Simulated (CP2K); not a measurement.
# C2H3Br (vinyl bromide) at 3 levels

Wanted: a comparison of 3 runs (PBE/TZV2P-MOLOPT-PBE-GTH, PBE0/TZV2P-MOLOPT-PBE0-GTH, revPBE-D3(BJ)/TZV2P-MOLOPT-PBE-GTH) of C2H3Br (vinyl bromide). 

The calculation is run with CP2K 2026.2.

### Step 1. The structure to begin with

C2H3Br: 6 atoms, total charge 0, spin state singlet. As SMILES, `C=CBr`. The shape is that of a PBE0-D4/def2-TZVP optimisation.

Bond lengths: C1–C2 1.319 Å, C2–Br3 1.881 Å, C1–H4 1.083 Å, C1–H5 1.084 Å, C2–H6 1.082 Å. Angles: C1–C2–Br3 123.4°, C1–C2–H6 124.1°, Br3–C2–H6 112.6°, C2–C1–H4 122.5°, C2–C1–H5 119.4°, H4–C1–H5 118.1°.

### Step 2. The energy at PBE/TZV2P-MOLOPT-PBE-GTH (core potential) (run 1)

File job.inp:

```
&GLOBAL
  PROJECT job
  RUN_TYPE ENERGY
  PRINT_LEVEL MEDIUM
&END

&FORCE_EVAL
  METHOD Quickstep
  &DFT
    BASIS_SET_FILE_NAME BASIS_MOLOPT_UZH
    POTENTIAL_FILE_NAME POTENTIAL_UZH
    &QS
      METHOD GPW
      EPS_DEFAULT 1.0E-10
    &END
    &MGRID
      CUTOFF 400
      REL_CUTOFF 50
      NGRIDS 4
    &END
    &POISSON
      PERIODIC NONE
      POISSON_SOLVER WAVELET
    &END
    &SCF
      SCF_GUESS ATOMIC
      EPS_SCF 1.0E-06
      MAX_SCF 50
      &OT
        MINIMIZER DIIS
        PRECONDITIONER FULL_SINGLE_INVERSE
      &END
      &OUTER_SCF
        EPS_SCF 1.0E-06
        MAX_SCF 5
      &END
    &END
    &XC
      &XC_FUNCTIONAL PBE
      &END
    &END
    &PRINT
      &MOMENTS
        PERIODIC F
        REFERENCE COM
        MAX_MOMENT 1
      &END
      &MO_CUBES
        NLUMO 5
        NHOMO -1
        WRITE_CUBE F
      &END
      &HIRSHFELD OFF
      &END
    &END
  &END
  &SUBSYS
    &CELL
      ABC 12.9 12.9 12.9
      PERIODIC NONE
    &END
    &COORD
      C      5.780545     6.880955     6.005680
      C      6.749155     6.699095     6.881830
      Br     7.532855     5.023995     7.225500
      H      5.367145     6.070115     5.419390
      H      5.375615     7.876005     5.859070
      H      7.180725     7.489965     7.480610
    &END
    &KIND C
      BASIS_SET TZV2P-MOLOPT-PBE-GTH-q4
      POTENTIAL GTH-PBE-q4
    &END
    &KIND Br
      BASIS_SET TZV2P-MOLOPT-PBE-GTH-q7
      POTENTIAL GTH-PBE-q7
    &END
    &KIND H
      BASIS_SET TZV2P-MOLOPT-PBE-GTH-q1
      POTENTIAL GTH-PBE-q1
    &END
  &END
&END
```

Run with:

```bash
$ OMP_NUM_THREADS=1 cp2k.psmp -i job.inp > job.out 2>&1
```

Standard output:

```text
CP2K| version string:                                       CP2K version 2026.2
[...]
 GLOBAL| Method name                                                        CP2K
[...]
 GLOBAL| Run type                                                         ENERGY
[...]
 DFT| Spin restricted Kohn-Sham (RKS) calculation                            RKS
 DFT| Multiplicity                                                             1
[...]
 DFT| Charge                                                                   0
[...]
 FUNCTIONAL| PBE:
 QS| Method:                                                                 GPW
[...]
 QS| Density cutoff [a.u.]:                                                200.0
[...]
 QS| Relative density cutoff [a.u.]:                                        25.0
[...]
                             - Atoms:                                          6
[...]
                             - Spherical basis functions:                    129
[...]
 Number of electrons:                                                         18
[...]
     1 OT DIIS     0.80E-01    3.3     0.11483214       -24.5569943228 -2.46E+01
[...]
    41 OT DIIS     0.80E-01    2.6     0.00000086       -26.5456002171 -2.33E-10
  *** SCF run converged in    41 steps ***
[...]
  Overlap energy of the core charge distribution:               0.00000244741266
  Self energy of the core charge distribution:                -58.50333149971306
  Core Hamiltonian energy:                                     15.96206939164487
  Hartree energy:                                              23.10938326499929
  Exchange-correlation energy:                                 -7.11372382141029
  Total energy:                                               -26.54560021706654
[...]
 HOMO - LUMO gap [eV] :    4.960014
 ENERGY| Total FORCE_EVAL ( QS ) energy [hartree]            -26.545600217066543
[...]
```

Wall time 1.9 min (1 thread of Arm Neoverse V2, shared host); peak memory 1.4 GiB.

### Step 3. The energy at PBE0/TZV2P-MOLOPT-PBE0-GTH (core potential) (run 2)

File molecule.inp:

```
&GLOBAL
  PROJECT molecule
  RUN_TYPE ENERGY
  PRINT_LEVEL MEDIUM
&END GLOBAL

&FORCE_EVAL
  METHOD QUICKSTEP
  &DFT
    BASIS_SET_FILE_NAME BASIS_MOLOPT_UZH
    BASIS_SET_FILE_NAME BASIS_ADMM_UZH
    POTENTIAL_FILE_NAME POTENTIAL_UZH
    CHARGE 0
    MULTIPLICITY 1
    # Quickstep
    &QS
      METHOD GPW
      EPS_DEFAULT 1.0E-10
    &END QS
    &MGRID
      CUTOFF 400
      REL_CUTOFF 50
      NGRIDS 4
    &END MGRID
    # isolated system
    &POISSON
      PERIODIC NONE
      POISSON_SOLVER WAVELET
    &END POISSON
    # self-consistent field
    &SCF
      SCF_GUESS ATOMIC
      EPS_SCF 1.0E-06
      MAX_SCF 150
      ADDED_MOS 5
      &DIAGONALIZATION
        ALGORITHM STANDARD
      &END DIAGONALIZATION
      &MIXING
        METHOD DIRECT_P_MIXING
        ALPHA 0.4
      &END MIXING
    &END SCF
    # functional
    &XC
      &XC_FUNCTIONAL
        &PBE
          SCALE_X 0.75
          SCALE_C 1.0
        &END PBE
      &END XC_FUNCTIONAL
      # exact exchange
      &HF
        FRACTION 0.25
        &SCREENING
          EPS_SCHWARZ 1.0E-09
          SCREEN_ON_INITIAL_P F
        &END SCREENING
        &INTERACTION_POTENTIAL
          POTENTIAL_TYPE COULOMB
        &END INTERACTION_POTENTIAL
        &MEMORY
          MAX_MEMORY 1050
        &END MEMORY
      &END HF
    &END XC
    &AUXILIARY_DENSITY_MATRIX_METHOD
      ADMM_TYPE ADMMS
      EXCH_CORRECTION_FUNC PBEX
    &END AUXILIARY_DENSITY_MATRIX_METHOD
    &PRINT
      &MOMENTS
        PERIODIC F
        REFERENCE COM
        MAX_MOMENT 1
      &END MOMENTS
      &MO ON
        ENERGIES T
        OCCUPATION_NUMBERS T
        NDIGITS 6
        &EACH
          QS_SCF 0
        &END EACH
        ADD_LAST NUMERIC
      &END MO
      &HIRSHFELD OFF
      &END HIRSHFELD
    &END PRINT
  &END DFT
  &SUBSYS
    &CELL
      ABC [angstrom] 12.9 12.9 12.9
      PERIODIC NONE
    &END CELL
    &COORD
      UNIT bohr
      C     -1.0402186     0.3923071    -0.8938405
      C      0.7901890     0.0486416     0.7618431
      Br     2.2711673    -3.1168387     1.4112853
      H     -1.8214314    -1.1399584    -2.0017680
      H     -1.8054254     2.2726791    -1.1708932
      H      1.6057381     1.5431693     1.8933733
    &END COORD
    &TOPOLOGY
      &CENTER_COORDINATES
      &END CENTER_COORDINATES
    &END TOPOLOGY
    &KIND C
      BASIS_SET ORB TZV2P-MOLOPT-PBE0-GTH-q4
      BASIS_SET AUX_FIT admm-tzp-q4
      POTENTIAL GTH-PBE0-q4
    &END KIND
    &KIND Br
      BASIS_SET ORB TZV2P-MOLOPT-PBE0-GTH-q7
      BASIS_SET AUX_FIT admm-tzp-q7
      POTENTIAL GTH-PBE0-q7
    &END KIND
    &KIND H
      BASIS_SET ORB TZV2P-MOLOPT-PBE0-GTH-q1
      BASIS_SET AUX_FIT admm-tzp-q1
      POTENTIAL GTH-PBE0-q1
    &END KIND
  &END SUBSYS
&END FORCE_EVAL
```

Run with:

```bash
$ OMP_NUM_THREADS=1 cp2k.psmp -i molecule.inp -o molecule.out
```

Standard output:

```text
CP2K| version string:                                       CP2K version 2026.2
[...]
 GLOBAL| Method name                                                        CP2K
[...]
 GLOBAL| Run type                                                         ENERGY
[...]
 DFT| Spin restricted Kohn-Sham (RKS) calculation                            RKS
 DFT| Multiplicity                                                             1
[...]
 DFT| Charge                                                                   0
[...]
 FUNCTIONAL| PBE:
 QS| Method:                                                                 GPW
[...]
 QS| Density cutoff [a.u.]:                                                200.0
[...]
 QS| Relative density cutoff [a.u.]:                                        25.0
[...]
                             - Atoms:                                          6
[...]
                             - Spherical basis functions:                    129
[...]
 Number of electrons:                                                         18
[...]
     1 P_Mix/Diag. 0.40E+00    6.0     2.46516572       -24.5765723096 -2.46E+01
[...]
  *** SCF run converged in    15 steps ***
[...]
  Overlap energy of the core charge distribution:               0.00000272470193
  Self energy of the core charge distribution:                -59.02260341526154
  Core Hamiltonian energy:                                     15.98632880659169
  Hartree energy:                                              23.55444996801051
  Exchange-correlation energy:                                 -5.49486566053882
  Hartree-Fock Exchange energy:                                -1.62499572752984
  Total energy:                                               -26.60168330402605
[...]
 ENERGY| Total FORCE_EVAL ( QS ) energy [hartree]            -26.601683304026054
[...]
```

It took 74 s on 1 thread of Arm Neoverse V2, shared host; peak memory 1.7 GiB.

### Step 4. The energy at revPBE-D3(BJ)/TZV2P-MOLOPT-PBE-GTH (core potential) (run 3)

File job.inp:

```
&GLOBAL
   PROJECT_NAME job
   RUN_TYPE ENERGY
   PRINT_LEVEL MEDIUM
&END GLOBAL

&FORCE_EVAL
   METHOD QUICKSTEP
   &DFT
      BASIS_SET_FILE_NAME BASIS_MOLOPT_UZH
      POTENTIAL_FILE_NAME POTENTIAL_UZH
      &QS
         METHOD GPW
         EPS_DEFAULT 1.0E-10
      &END QS
      # real-space grids
      &MGRID
         CUTOFF 400
         REL_CUTOFF 50
         NGRIDS 4
      &END MGRID
      &POISSON
         PERIODIC NONE
         POISSON_SOLVER WAVELET
      &END POISSON
      # self-consistent field
      &SCF
         SCF_GUESS ATOMIC
         EPS_SCF 1.0E-06
         MAX_SCF 30
         &OT
            MINIMIZER DIIS
            PRECONDITIONER FULL_ALL
         &END OT
         &OUTER_SCF
            EPS_SCF 1.0E-06
            MAX_SCF 10
         &END OUTER_SCF
      &END SCF
      # functional
      &XC
         &XC_FUNCTIONAL
            &PBE
               PARAMETRIZATION REVPBE
            &END PBE
         &END XC_FUNCTIONAL
         &VDW_POTENTIAL
            POTENTIAL_TYPE PAIR_POTENTIAL
            &PAIR_POTENTIAL
               TYPE DFTD3(BJ)
               PARAMETER_FILE_NAME dftd3.dat
               REFERENCE_FUNCTIONAL revPBE
               R_CUTOFF 15
            &END PAIR_POTENTIAL
         &END VDW_POTENTIAL
      &END XC
      # extra output
      &PRINT
         &MOMENTS
            PERIODIC F
            REFERENCE COM
            MAX_MOMENT 1
         &END MOMENTS
         &MO_CUBES
            NLUMO 5
            NHOMO -1
            WRITE_CUBE F
         &END MO_CUBES
         &HIRSHFELD OFF
         &END HIRSHFELD
      &END PRINT
   &END DFT
   # atoms, cell and kinds
   &SUBSYS
      &CELL
         ABC 12.9 12.9 12.9
         PERIODIC NONE
      &END CELL
      &COORD
         UNIT bohr
         C     -1.0402186     0.3923071    -0.8938405
         C      0.7901890     0.0486416     0.7618431
         Br     2.2711673    -3.1168387     1.4112853
         H     -1.8214314    -1.1399584    -2.0017680
         H     -1.8054254     2.2726791    -1.1708932
         H      1.6057381     1.5431693     1.8933733
      &END COORD
      &TOPOLOGY
         &CENTER_COORDINATES
         &END CENTER_COORDINATES
      &END TOPOLOGY
      &KIND C
         BASIS_SET TZV2P-MOLOPT-PBE-GTH-q4
         POTENTIAL GTH-PBE-q4
      &END KIND
      &KIND Br
         BASIS_SET TZV2P-MOLOPT-PBE-GTH-q7
         POTENTIAL GTH-PBE-q7
      &END KIND
      &KIND H
         BASIS_SET TZV2P-MOLOPT-PBE-GTH-q1
         POTENTIAL GTH-PBE-q1
      &END KIND
   &END SUBSYS
&END FORCE_EVAL
```

Run with:

```bash
$ OMP_NUM_THREADS=1 cp2k.psmp -i job.inp -o job.out
```

Standard output:

```text
CP2K| version string:                                       CP2K version 2026.2
[...]
 GLOBAL| Method name                                                        CP2K
[...]
 GLOBAL| Run type                                                         ENERGY
[...]
 DFT| Spin restricted Kohn-Sham (RKS) calculation                            RKS
 DFT| Multiplicity                                                             1
[...]
 DFT| Charge                                                                   0
[...]
 FUNCTIONAL| PBE:
[...]
 QS| Method:                                                                 GPW
[...]
 QS| Density cutoff [a.u.]:                                                200.0
[...]
 QS| Relative density cutoff [a.u.]:                                        25.0
[...]
                             - Atoms:                                          6
[...]
                             - Spherical basis functions:                    129
[...]
 Number of electrons:                                                         18
[...]
     1 OT DIIS     0.15E+00    3.2     0.13425506       -24.6069991696 -2.46E+01
[...]
  *** SCF run converged in     6 steps ***
[...]
  Overlap energy of the core charge distribution:               0.00000244741298
  Self energy of the core charge distribution:                -58.50333149971306
  Core Hamiltonian energy:                                     15.99800247974760
  Hartree energy:                                              23.08545896942955
  Exchange-correlation energy:                                 -7.16793552792754
  Dispersion energy:                                           -0.01012667523914
  Total energy:                                               -26.59792980628961
[...]
 HOMO - LUMO gap [eV] :    4.980652
 ENERGY| Total FORCE_EVAL ( QS ) energy [hartree]            -26.597929806289613
[...]
```

Wall time 98 s (1 thread of Arm Neoverse V2, shared host); peak memory 1.4 GiB.

### Step 5. The series

| run | level | core potential | iteration cap | energy (Eh) | dipole moment (D) | HOMO energy (eV) | LUMO energy (eV) | wall time |
| --- | --- | --- | --- | --- | --- | --- | --- | --- |
| 1 | PBE/TZV2P-MOLOPT-PBE-GTH (core potential) | GTH-PBE | 50 | -26.545600 | 1.30 | -6.27 | -1.31 | 1.9 min |
| 2 | PBE0/TZV2P-MOLOPT-PBE0-GTH (core potential) | GTH-PBE0 | 150 | -26.601683 | 1.36 | -7.41 | -0.29 | 74 s |
| 3 | revPBE-D3(BJ)/TZV2P-MOLOPT-PBE-GTH (core potential) | GTH-PBE | 30 | -26.597930 | 1.30 | -6.22 | -1.24 | 98 s |

### Step 6. What came out

| quantity | value |
| --- | --- |
| run 3: total energy | -26.59793 Eh |
| run 3: dipole moment | 1.30 D |
| run 3: HOMO energy | -6.22 eV |
| run 3: LUMO energy | -1.24 eV |
| run 3: HOMO–LUMO gap | 4.98 eV |
| run 3: dispersion energy | -26.59 kJ/mol |

**Reading.** The dipole moment (its size) runs from 1.30 D (PBE/TZV2P-MOLOPT-PBE-GTH) to 1.36 D (PBE0/TZV2P-MOLOPT-PBE0-GTH). The two ends differ in method and basis. The HOMO–LUMO gap runs from 4.96 eV (PBE/TZV2P-MOLOPT-PBE-GTH) to 7.12 eV (PBE0/TZV2P-MOLOPT-PBE0-GTH). Totals of different functionals can't be ranked against each other. All runs together took 4.7 min, the longest 1.9 min.
